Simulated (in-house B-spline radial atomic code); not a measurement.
# Mc⁸³⁺: excited configurations in jj coupling

Aim: the energies of several excited configurations of Mc⁸³⁺ above a reference configuration, each from its own self-consistent run.

The numbers are computed with in-house B-spline radial atomic code version 1 (Dirac-Hartree-Fock, average of configuration, Fermi nucleus, basis-set limit), except any that are marked as measured or tabulated.

### 1 Starting point

```
element       : moscovium (Z = 115)
charge        : +83
electrons     : 32
configuration : 1s2 2s2 2p6 3s2 3p6 3d10 4s2 4p-2
Hamiltonian   : Dirac-Coulomb
nucleus       : Fermi, rms radius 6.104 fm
```

In configurations, a minus sign after the shell means j = l − 1/2 and a plus sign j = l + 1/2; the count of electrons follows.

The configuration is taken from the isoelectronic series, and need not be the lowest at this charge.

The run's settings:

```ini
Z = 115
electrons = 32.0
configuration = 1s2 2s2 2p6 3s2 3p6 3d10 4s2 4p-2
hamiltonian = dirac
method = hf
spin_polarised = False
nucleus = fermi
rms_radius = 6.103572572549927
mass_number = 290
atomic_mass = 290.196235
speed_of_light = 137.035999084
```

From the earlier run of the reference: total energy -43809.897014 hartree. Levels, eight at most:

```csv
orbital,occupation,energy (eV),<r> (bohr)
2p3/2,4,-35299.7,0.04312
3s1/2,2,-17532.7,0.1001
3p1/2,2,-17049.8,0.09213
3p3/2,4,-13811.1,0.1152
3d3/2,4,-13080.6,0.09797
3d5/2,6,-12538.2,0.1041
4s1/2,2,-8543.54,0.2009
4p1/2,2,-8326.31,0.1950
```

### 2 Configuration 1s2 2s2 2p6 3s2 3p-1 3p+4 3d10 4s2 4p-1 4p+1 7f-1

The settings differ from step 1 so:

```diff
@@ -2,3 +2,3 @@
 electrons = 32.0
-configuration = 1s2 2s2 2p6 3s2 3p6 3d10 4s2 4p-2
+configuration = 1s2 2s2 2p6 3s2 3p-1 3p+4 3d10 4s2 4p-1 4p+1 7f-1
 hamiltonian = dirac
```

Results of the run (chosen fields of its result record, rounded):

```text
{
  "status": "converged",
  "scf [iteration, energy, orbital gradient]": [
    [1, -43061.9886448, 676.0],
    [2, -41708.7312379, 50.5],
    [3, -42971.5279815, 95.2],
    [4, -42999.8825331, 29.0],
    [5, -43193.0218907, 286.0],
    [6, -43194.7999896, 22.0],
    [7, -43210.5384488, 15.9],
    [8, -43216.5228435, 5.41],
    [9, -43216.2661738, 5.35],
    [10, -43216.6416075, 2.01],
    [11, -43216.6609938, 0.631],
    [12, -43216.6614806, 0.0686],
    [13, -43216.6615298, 0.0267],
    [14, -43216.6615304, 0.00205],
    [15, -43216.6615307, 0.000338],
    [16, -43216.6615307, 1.89e-05],
    [17, -43216.6615307, 1.27e-05],
    [18, -43216.6615307, 1.8e-06],
    [19, -43216.6615307, 6.81e-08]
  ],
  "energy [hartree]": {"total": -43216.6615307, "kinetic": 66365.201357, "nuclear": -114641.271177, "coulomb": 5497.10187175, "exact_exchange": -437.693582685},
  "breit [hartree]": {"gaunt": 88.26578, "retardation": -8.353076, "frequency_dependence": -2.814248},
  "qed [hartree]": {"uehling": -37.7088, "wichmann_kroll": 2.408108},
  "recoil [hartree]": 0.04298963,
  "orbitals [hartree, bohr; first row names the columns]": [
    ["name", "occ", "eps", "<r>"],
    ["1s1/2", 2.0, -7852.9507, 0.0093136],
    ["2s1/2", 2.0, -1813.1283, 0.038052],
    ["2p1/2", 2.0, -1775.3056, 0.02928],
    ["2p3/2", 4.0, -1307.8115, 0.043062],
    ["3s1/2", 2.0, -651.25822, 0.099834],
    ["3p1/2", 1.0, -591.53394, 0.084975],
    ["3p3/2", 4.0, -514.38508, 0.11472],
    ["3d3/2", 4.0, -487.59254, 0.097457],
    ["3d5/2", 6.0, -468.11, 0.10355],
    ["4s1/2", 2.0, -318.05088, 0.19984],
    ["4p1/2", 1.0, -353.93325, 0.20034],
    ["4p3/2", 1.0, -267.77508, 0.22586],
    ["7f5/2", 1.0, -74.807095, 0.769]
  ],
  "sum_r [bohr^k]": {"-1": 998.0542, "1": 3.675032, "2": 1.089512},
  "energy_minus_base [hartree]": 593.235483
}
```

Wall time 1.1 s (1 thread, shared host).

energy_minus_base is the energy less that of the reference run.

### 3 Configuration 1s2 2s2 2p6 3s2 3p6 3d10 4s2 4p-1 8f-1

The settings differ from step 2 so:

```diff
@@ -2,3 +2,3 @@
 electrons = 32.0
-configuration = 1s2 2s2 2p6 3s2 3p-1 3p+4 3d10 4s2 4p-1 4p+1 7f-1
+configuration = 1s2 2s2 2p6 3s2 3p6 3d10 4s2 4p-1 8f-1
 hamiltonian = dirac
```

From the record:

```text
{
  "status": "converged",
  "scf [iteration, energy, orbital gradient]": [
    [1, -43409.6242683, 17.6],
    [2, -43559.5453184, 1.6],
    [3, -43560.6010998, 0.723],
    [4, -43560.8178621, 0.327],
    [5, -43560.8731429, 0.0301],
    [6, -43560.8736598, 0.000114],
    [7, -43560.8736598, 2.24e-06],
    [8, -43560.8736598, 2.93e-08]
  ],
  "energy [hartree]": {"total": -43560.8736598, "kinetic": 67171.7034927, "nuclear": -115910.246012, "coulomb": 5633.62608049, "exact_exchange": -455.957221152},
  "breit [hartree]": {"gaunt": 90.23768, "retardation": -8.480762, "frequency_dependence": -2.677414},
  "qed [hartree]": {"uehling": -37.93688, "wichmann_kroll": 2.425762},
  "recoil [hartree]": 0.04171146,
  "orbitals [hartree, bohr; first row names the columns]": [
    ["name", "occ", "eps", "<r>"],
    ["1s1/2", 2.0, -7844.0297, 0.0093156],
    ["2s1/2", 2.0, -1807.2316, 0.038081],
    ["2p1/2", 2.0, -1769.6527, 0.029267],
    ["2p3/2", 4.0, -1302.1779, 0.043107],
    ["3s1/2", 2.0, -648.47018, 0.10005],
    ["3p1/2", 2.0, -630.60699, 0.092144],
    ["3p3/2", 4.0, -511.55297, 0.11509],
    ["3d3/2", 4.0, -484.83471, 0.097827],
    ["3d5/2", 6.0, -464.87965, 0.10398],
    ["4s1/2", 2.0, -316.72248, 0.20046],
    ["4p1/2", 1.0, -309.30143, 0.19428],
    ["8f5/2", 1.0, -56.935615, 1.0333]
  ],
  "sum_r [bohr^k]": {"-1": 1009.094, "1": 3.814166, "2": 1.578917},
  "energy_minus_base [hartree]": 249.023354
}
```

Wall time 0.52 s (1 thread, shared host).

### 4 Run with 1s2 2s2 2p6 3s2 3p6 3d-3 3d+6 4s2 4p-2 6s1

The settings differ from step 3 so:

```diff
@@ -2,3 +2,3 @@
 electrons = 32.0
-configuration = 1s2 2s2 2p6 3s2 3p6 3d10 4s2 4p-1 8f-1
+configuration = 1s2 2s2 2p6 3s2 3p6 3d-3 3d+6 4s2 4p-2 6s1
 hamiltonian = dirac
```

From the record:

```text
{
  "status": "converged",
  "scf [iteration, energy, orbital gradient]": [
    [1, -43305.5766681, 17.4],
    [2, -43451.6382387, 1.32],
    [3, -43452.572291, 0.602],
    [4, -43452.7658988, 0.275],
    [5, -43452.8159337, 0.0237],
    [6, -43452.8163577, 6.73e-05],
    [7, -43452.8163577, 2.34e-06],
    [8, -43452.8163577, 3.67e-08]
  ],
  "energy [hartree]": {"total": -43452.8163577, "kinetic": 67250.3440324, "nuclear": -115823.362792, "coulomb": 5568.63653721, "exact_exchange": -448.434135104},
  "breit [hartree]": {"gaunt": 90.17181, "retardation": -8.466016, "frequency_dependence": -2.647708},
  "qed [hartree]": {"uehling": -38.09833, "wichmann_kroll": 2.436747},
  "recoil [hartree]": 0.04144601,
  "orbitals [hartree, bohr; first row names the columns]": [
    ["name", "occ", "eps", "<r>"],
    ["1s1/2", 2.0, -7846.1217, 0.0093165],
    ["2s1/2", 2.0, -1810.3565, 0.038077],
    ["2p1/2", 2.0, -1772.6842, 0.029256],
    ["2p3/2", 4.0, -1305.3579, 0.043095],
    ["3s1/2", 2.0, -650.13909, 0.099883],
    ["3p1/2", 2.0, -632.16018, 0.091877],
    ["3p3/2", 4.0, -512.90412, 0.11482],
    ["3d3/2", 3.0, -486.76803, 0.097521],
    ["3d5/2", 6.0, -466.71204, 0.10362],
    ["4s1/2", 2.0, -317.1232, 0.19989],
    ["4p1/2", 2.0, -309.2086, 0.19387],
    ["6s1/2", 1.0, -123.40238, 0.51014]
  ],
  "sum_r [bohr^k]": {"-1": 1008.343, "1": 3.380413, "2": 0.6958059},
  "energy_minus_base [hartree]": 357.080656
}
```

Run time: 0.44 s. Hardware: 1 thread, shared host.

### 5 Configuration 1s2 2s2 2p6 3s2 3p6 3d-4 3d+5 4s2 4p+2 8g-1

The settings differ from step 4 so:

```diff
@@ -2,3 +2,3 @@
 electrons = 32.0
-configuration = 1s2 2s2 2p6 3s2 3p6 3d-3 3d+6 4s2 4p-2 6s1
+configuration = 1s2 2s2 2p6 3s2 3p6 3d-4 3d+5 4s2 4p+2 8g-1
 hamiltonian = dirac
```

From the record:

```text
{
  "status": "converged",
  "scf [iteration, energy, orbital gradient]": [
    [1, -43171.4129046, 17.4],
    [2, -43319.3609129, 1.41],
    [3, -43320.292812, 0.645],
    [4, -43320.4861697, 0.295],
    [5, -43320.5362001, 0.0242],
    [6, -43320.5366212, 0.000121],
    [7, -43320.5366212, 2.1e-06],
    [8, -43320.5366212, 1.73e-08]
  ],
  "energy [hartree]": {"total": -43320.5366212, "kinetic": 66806.8008152, "nuclear": -115180.414646, "coulomb": 5497.14622849, "exact_exchange": -444.069018648},
  "breit [hartree]": {"gaunt": 89.55929, "retardation": -8.455367, "frequency_dependence": -2.810663},
  "qed [hartree]": {"uehling": -37.86318, "wichmann_kroll": 2.420268},
  "recoil [hartree]": 0.04232427,
  "orbitals [hartree, bohr; first row names the columns]": [
    ["name", "occ", "eps", "<r>"],
    ["1s1/2", 2.0, -7849.8901, 0.0093154],
    ["2s1/2", 2.0, -1812.7397, 0.03807],
    ["2p1/2", 2.0, -1774.9914, 0.029269],
    ["2p3/2", 4.0, -1307.5413, 0.043077],
    ["3s1/2", 2.0, -652.31126, 0.099816],
    ["3p1/2", 2.0, -634.52756, 0.091942],
    ["3p3/2", 4.0, -514.88467, 0.11473],
    ["3d3/2", 4.0, -488.87325, 0.097441],
    ["3d5/2", 5.0, -468.7805, 0.10356],
    ["4s1/2", 2.0, -318.54921, 0.19989],
    ["4p3/2", 2.0, -268.18641, 0.2258],
    ["8g7/2", 1.0, -55.968765, 1.0043]
  ],
  "sum_r [bohr^k]": {"-1": 1002.746, "1": 3.931297, "2": 1.574204},
  "energy_minus_base [hartree]": 489.360393
}
```

It took 0.57 s on 1 thread, shared host.

### 6 Run with 1s2 2s2 2p6 3s2 3p6 3d10 4s1 4p-2 7p+1

The settings differ from step 5 so:

```diff
@@ -2,3 +2,3 @@
 electrons = 32.0
-configuration = 1s2 2s2 2p6 3s2 3p6 3d-4 3d+5 4s2 4p+2 8g-1
+configuration = 1s2 2s2 2p6 3s2 3p6 3d10 4s1 4p-2 7p+1
 hamiltonian = dirac
```

From the record:

```text
{
  "status": "converged",
  "scf [iteration, energy, orbital gradient]": [
    [1, -43424.7136706, 17.2],
    [2, -43574.2211277, 1.58],
    [3, -43575.2964342, 0.719],
    [4, -43575.5167204, 0.327],
    [5, -43575.572732, 0.0292],
    [6, -43575.5732667, 0.000114],
    [7, -43575.5732667, 2.14e-06],
    [8, -43575.5732667, 2.86e-08]
  ],
  "energy [hartree]": {"total": -43575.5732667, "kinetic": 67191.0475781, "nuclear": -115962.599601, "coulomb": 5651.95816494, "exact_exchange": -455.979408777},
  "breit [hartree]": {"gaunt": 90.56726, "retardation": -8.502073, "frequency_dependence": -2.666647},
  "qed [hartree]": {"uehling": -37.77951, "wichmann_kroll": 2.418498},
  "recoil [hartree]": 0.04101725,
  "orbitals [hartree, bohr; first row names the columns]": [
    ["name", "occ", "eps", "<r>"],
    ["1s1/2", 2.0, -7842.7751, 0.0093161],
    ["2s1/2", 2.0, -1806.3704, 0.038089],
    ["2p1/2", 2.0, -1769.0446, 0.029265],
    ["2p3/2", 4.0, -1301.4747, 0.043112],
    ["3s1/2", 2.0, -647.7953, 0.10016],
    ["3p1/2", 2.0, -630.27674, 0.092064],
    ["3p3/2", 4.0, -511.03856, 0.1151],
    ["3d3/2", 4.0, -484.36689, 0.097859],
    ["3d5/2", 6.0, -464.37867, 0.10399],
    ["4s1/2", 1.0, -316.82892, 0.20035],
    ["4p1/2", 2.0, -308.41381, 0.19443],
    ["7p3/2", 1.0, -79.621252, 0.77891]
  ],
  "sum_r [bohr^k]": {"-1": 1009.543, "1": 3.55416, "2": 1.051734},
  "energy_minus_base [hartree]": 234.323747
}
```

Run time: 0.46 s. Hardware: 1 thread, shared host.

### 7 1s2 2s2 2p6 3s2 3p6 3d10 4s2 4p+2

The settings differ from step 6 so:

```diff
@@ -2,3 +2,3 @@
 electrons = 32.0
-configuration = 1s2 2s2 2p6 3s2 3p6 3d10 4s1 4p-2 7p+1
+configuration = 1s2 2s2 2p6 3s2 3p6 3d10 4s2 4p+2
 hamiltonian = dirac
```

From the record:

```text
{
  "status": "converged",
  "scf [iteration, energy, orbital gradient]": [
    [1, -43576.4847841, 17.2],
    [2, -43725.0817089, 1.47],
    [3, -43726.1389743, 0.667],
    [4, -43726.3557839, 0.304],
    [5, -43726.4109839, 0.0266],
    [6, -43726.4115063, 0.00011],
    [7, -43726.4115063, 2.47e-06],
    [8, -43726.4115063, 3.09e-08]
  ],
  "energy [hartree]": {"total": -43726.4115063, "kinetic": 67202.3151804, "nuclear": -116198.040344, "coulomb": 5728.61953883, "exact_exchange": -459.305881592},
  "breit [hartree]": {"gaunt": 90.2971, "retardation": -8.565783, "frequency_dependence": -2.820414},
  "qed [hartree]": {"uehling": -37.84365, "wichmann_kroll": 2.419063},
  "recoil [hartree]": 0.04235711,
  "orbitals [hartree, bohr; first row names the columns]": [
    ["name", "occ", "eps", "<r>"],
    ["1s1/2", 2.0, -7840.8875, 0.0093153],
    ["2s1/2", 2.0, -1803.9368, 0.038082],
    ["2p1/2", 2.0, -1766.0044, 0.029275],
    ["2p3/2", 4.0, -1298.9905, 0.043109],
    ["3s1/2", 2.0, -645.64221, 0.10006],
    ["3p1/2", 2.0, -627.41288, 0.092199],
    ["3p3/2", 4.0, -508.88584, 0.11512],
    ["3d3/2", 4.0, -481.83128, 0.097877],
    ["3d5/2", 6.0, -462.02942, 0.10404],
    ["4s1/2", 2.0, -314.53674, 0.20092],
    ["4p3/2", 2.0, -264.62473, 0.22721]
  ],
  "sum_r [bohr^k]": {"-1": 1011.594, "1": 3.042799, "2": 0.4494463},
  "energy_minus_base [hartree]": 83.4855078
}
```

It took 0.4 s on 1 thread, shared host.

### 8 Configuration 1s2 2s2 2p6 3s2 3p6 3d10 4s2 4p-1 4p+1

The settings differ from step 7 so:

```diff
@@ -2,3 +2,3 @@
 electrons = 32.0
-configuration = 1s2 2s2 2p6 3s2 3p6 3d10 4s2 4p+2
+configuration = 1s2 2s2 2p6 3s2 3p6 3d10 4s2 4p-1 4p+1
 hamiltonian = dirac
```

From the record:

```text
{
  "status": "converged",
  "scf [iteration, energy, orbital gradient]": [
    [1, -43618.8878413, 17.5],
    [2, -43766.9008069, 1.59],
    [3, -43768.0326211, 0.717],
    [4, -43768.2628361, 0.323],
    [5, -43768.3207967, 0.0309],
    [6, -43768.3213893, 0.000115],
    [7, -43768.3213893, 2.62e-06],
    [8, -43768.3213893, 3.49e-08]
  ],
  "energy [hartree]": {"total": -43768.3213893, "kinetic": 67397.2193483, "nuclear": -116456.336149, "coulomb": 5749.47652827, "exact_exchange": -458.68111643},
  "breit [hartree]": {"gaunt": 90.66576, "retardation": -8.563758, "frequency_dependence": -2.734105},
  "qed [hartree]": {"uehling": -37.92969, "wichmann_kroll": 2.425491},
  "recoil [hartree]": 0.04184369,
  "orbitals [hartree, bohr; first row names the columns]": [
    ["name", "occ", "eps", "<r>"],
    ["1s1/2", 2.0, -7839.3417, 0.0093158],
    ["2s1/2", 2.0, -1803.051, 0.038087],
    ["2p1/2", 2.0, -1765.2863, 0.029274],
    ["2p3/2", 4.0, -1298.1135, 0.043116],
    ["3s1/2", 2.0, -644.97854, 0.1001],
    ["3p1/2", 2.0, -626.98916, 0.092203],
    ["3p3/2", 4.0, -508.21719, 0.11518],
    ["3d3/2", 4.0, -481.26631, 0.097926],
    ["3d5/2", 6.0, -461.39894, 0.10408],
    ["4s1/2", 2.0, -314.25263, 0.20093],
    ["4p1/2", 1.0, -306.54585, 0.19475],
    ["4p3/2", 1.0, -264.39975, 0.22735]
  ],
  "sum_r [bohr^k]": {"-1": 1013.843, "1": 3.011315, "2": 0.4344178},
  "energy_minus_base [hartree]": 41.5756249
}
```

It took 0.43 s on 1 thread, shared host.

### 9 The excitation energies

| net move | configuration | energy above the reference (eV) | largest <r> (bohr) |
| --- | --- | --- | --- |
| 4p1/2 → 4p3/2 | 1s2 2s2 2p6 3s2 3p6 3d10 4s2 4p-1 4p+1 | 1131.33 | 0.227 |
| 2×4p1/2 → 2×4p3/2 | 1s2 2s2 2p6 3s2 3p6 3d10 4s2 4p+2 | 2271.76 | 0.227 |
| 4s → 7p3/2 | 1s2 2s2 2p6 3s2 3p6 3d10 4s1 4p-2 7p+1 | 6376.27 | 0.779 |
| 4p1/2 → 8f5/2 | 1s2 2s2 2p6 3s2 3p6 3d10 4s2 4p-1 8f-1 | 6776.27 | 1.03 |
| 3d3/2 → 6s | 1s2 2s2 2p6 3s2 3p6 3d-3 3d+6 4s2 4p-2 6s1 | 9716.66 | 0.510 |
| 3d5/2, 2×4p1/2 → 2×4p3/2, 8g7/2 | 1s2 2s2 2p6 3s2 3p6 3d-4 3d+5 4s2 4p+2 8g-1 | 13316.2 | 1.00 |
| 3p1/2, 4p1/2 → 4p3/2, 7f5/2 | 1s2 2s2 2p6 3s2 3p-1 3p+4 3d10 4s2 4p-1 4p+1 7f-1 | 16142.8 | 0.769 |

What this shows: At the bottom stands 4p1/2 → 4p3/2 (1131.33 eV), at the top 3p1/2, 4p1/2 → 4p3/2, 7f5/2 (16142.8 eV). Koopmans' estimate of the ionisation threshold is 8326.31 eV; 3 configurations exceed it by over 2 % and could autoionise. Two partly filled shells share a symmetry and can mix in the average, which may lower the energy, for: 3p1/2, 4p1/2 → 4p3/2, 7f5/2. These are averages over configurations, without correlation, not spectroscopic levels.
